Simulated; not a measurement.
# C3H6ClSi (SMILES [H]/[C]=C/[SiH](C)Cl): RPA@SVWN5/6-311G(d,p) (sfX2C, nuclear model gaussian, 1 point charge)

What is the vertical doublet–quartet gap of C3H6ClSi at RPA@SVWN5/6-311G** (sfX2C, nuclear model gaussian, 1 point charge)? 

The calculation is run with an electronic-structure code.

3 further runs of the same task are left out: 1 that didn't finish, 2 set aside as unsound or not needed.

## Step 1: The molecule

C3H6ClSi has 11 atoms, charge 0, and is taken as a doublet. As SMILES, `[H]/[C]=C/[SiH](C)Cl`. The shape is that of a PBE0-D4/def2-TZVP optimisation. This is one conformer, not always the lowest.

Bond lengths: C1–C2 1.302 Å, C2–Si3 1.863 Å, Si3–C4 1.853 Å, Si3–Cl5 2.067 Å, C1–H6 1.082 Å, C2–H7 1.097 Å, Si3–H8 1.485 Å, C4–H9 1.092 Å, C4–H10 1.093 Å, C4–H11 1.092 Å. Some angles: C1–C2–Si3 121.4°, C2–Si3–C4 112.1°, C2–Si3–Cl5 107.7°, C4–Si3–Cl5 109.7°, C1–C2–H7 120.4°, Si3–C2–H7 118.2°, C2–C1–H6 139.9°, C2–Si3–H8 109.4°, C4–Si3–H8 112.0°, Cl5–Si3–H8 105.7°.

## Step 2: The energy at RPA@SVWN5/6-311G(d,p) (sfX2C, nuclear model gaussian, 1 point charge)

The input, job.yaml:

```yaml
crystal:
  periodic: [false, false, false]
  atoms:
    - {symbol: C, position_ang: [-0.744900, 1.890800, -0.041400]}
    - {symbol: C, position_ang: [0.005200, 1.249500, 0.807900]}
    - {symbol: Si, position_ang: [0.426700, -0.549400, 0.567000]}
    - {symbol: C, position_ang: [-0.216300, -1.205900, -1.041800]}
    - {symbol: Cl, position_ang: [2.485800, -0.725800, 0.617700]}
    - {symbol: H, position_ang: [-1.167500, 2.874700, -0.194500]}
    - {symbol: H, position_ang: [0.400300, 1.760100, 1.694700]}
    - {symbol: H, position_ang: [-0.071700, -1.332800, 1.725500]}
    - {symbol: H, position_ang: [0.062600, -2.254200, -1.166000]}
    - {symbol: H, position_ang: [-1.306200, -1.129200, -1.070100]}
    - {symbol: H, position_ang: [0.191100, -0.635000, -1.878400]}
basis:
  gaussian:
    orbitals: 6-311G_st__st_-spherical.json
    final_grid: {core_spheres: 20, valence_spheres: 16, degree: 47}
    nuclear_model: gaussian
    point_charges: [{charge: 1, position_ang: [-6.7355, 2.8037, 0.3654]}]
magnetization:
  spin_polarized: true
  initial_magnetization: 1
hamiltonian:
  xc: {name: SVWN5}
  pseudopotentials: {relativity: scalar}
correlation:
  method: rpa
  electrons: all
```

The basis set 6-311G** is read from a file made from the Basis Set Exchange's data (not shown).

The run is started by

```console
$ dft run job.yaml --threads 1 --pin off --max-ram 2610MiB --events-out events.jsonl --progress --plain --runs-dir runs
```

The program printed:

```text
Warning: RAYON_NUM_THREADS=1 ignored (pool sized by the plan → 1); use --threads N
Functional definition: SVWN5
  name "SVWN5"
  exchange = slater_x
  correlation = vwn5_c
1144 factors; integrals over basis functions are off by at most 1.1e-3 eV
mean field evaluation 1: about -23541.1843 eV, gradient 5.8e1 eV
mean field evaluation 2: about -23541.1745 eV, gradient 5.8e1 eV
mean field evaluation 4: about -23540.7672 eV, gradient 4.6e1 eV
mean field evaluation 8: about -23558.2619 eV, gradient 1.3e0 eV
mean field evaluation 16: about -23558.2708 eV, gradient 1.4e-3 eV
mean field -23558.27076517 eV, -865.7504822505 hartree, gradient 8.8e-6 eV, S^2 0.755892; 1 other end points of the search recorded, 0 dependent functions left out
reference -23602.20385385 eV, -867.3649934807 hartree; 28, 27 occupied and 114, 115 virtual orbitals, 1144 factors
Total energy: -23641.99686573 eV, -868.8273596946 hartree
Relativity: scalar
```

Wall time 7.8 s (1 thread of Intel Xeon 6975P-C (Granite Rapids), shared host); peak memory 0.36 GiB.

## Step 3: The quartet at the same level

job.yaml, as its differences from that of step 2:

```diff
@@ -22,3 +22,3 @@
   spin_polarized: true
-  initial_magnetization: 1
+  initial_magnetization: 3
 hamiltonian:
```

The basis set 6-311G** is read from a file made from the Basis Set Exchange's data (not shown).

The run is started by

```console
$ dft run job.yaml --threads 1 --pin off --max-ram 2610MiB --events-out events.jsonl --progress --plain --runs-dir runs
```

The program printed:

```text
Warning: RAYON_NUM_THREADS=1 ignored (pool sized by the plan → 1); use --threads N
[... 4 set-up lines as earlier in the session ...]
1144 factors; integrals over basis functions are off by at most 1.1e-3 eV
mean field evaluation 1: about -23520.1569 eV, gradient 7.5e1 eV
mean field evaluation 2: about -23520.1480 eV, gradient 7.5e1 eV
mean field evaluation 4: about -23541.4283 eV, gradient 4.0e1 eV
mean field evaluation 8: about -23553.5714 eV, gradient 3.3e0 eV
mean field evaluation 16: about -23553.6439 eV, gradient 2.2e-3 eV
mean field evaluation 32: about -23553.6256 eV, gradient 9.9e-1 eV
mean field evaluation 64: about -23530.2717 eV, gradient 4.8e1 eV
mean field evaluation 96: about -23553.6357 eV, gradient 2.7e-1 eV
mean field -23553.64385427 eV, -865.5804464112 hartree, gradient 6.1e-6 eV, S^2 3.754465; 5 other end points of the search recorded, 0 dependent functions left out
reference -23598.34406605 eV, -867.2231488952 hartree; 29, 26 occupied and 113, 116 virtual orbitals, 1144 factors
Total energy: -23637.29967700 eV, -868.6547411927 hartree
Relativity: scalar
```

It took 12 s on 1 thread of Intel Xeon 6975P-C (Granite Rapids), shared host; peak memory 0.39 GiB.

## Step 4: Results

At RPA@SVWN5/6-311G** (sfX2C, nuclear model gaussian, 1 point charge):

| quantity | value |
| --- | --- |
| doublet: total energy | -868.82736 Eh |
| doublet: RPA correlation energy | -1462.4 mEh |
| doublet: ⟨S²⟩ of the reference determinant | 0.756 |
| quartet: total energy | -868.65474 Eh |
| quartet: RPA correlation energy | -1431.6 mEh |
| quartet: ⟨S²⟩ of the reference determinant | 3.754 |
| vertical energy of the quartet above the doublet | 4.697 eV |

At this shape the quartet lies 4.70 eV (108 kcal/mol) above the doublet.
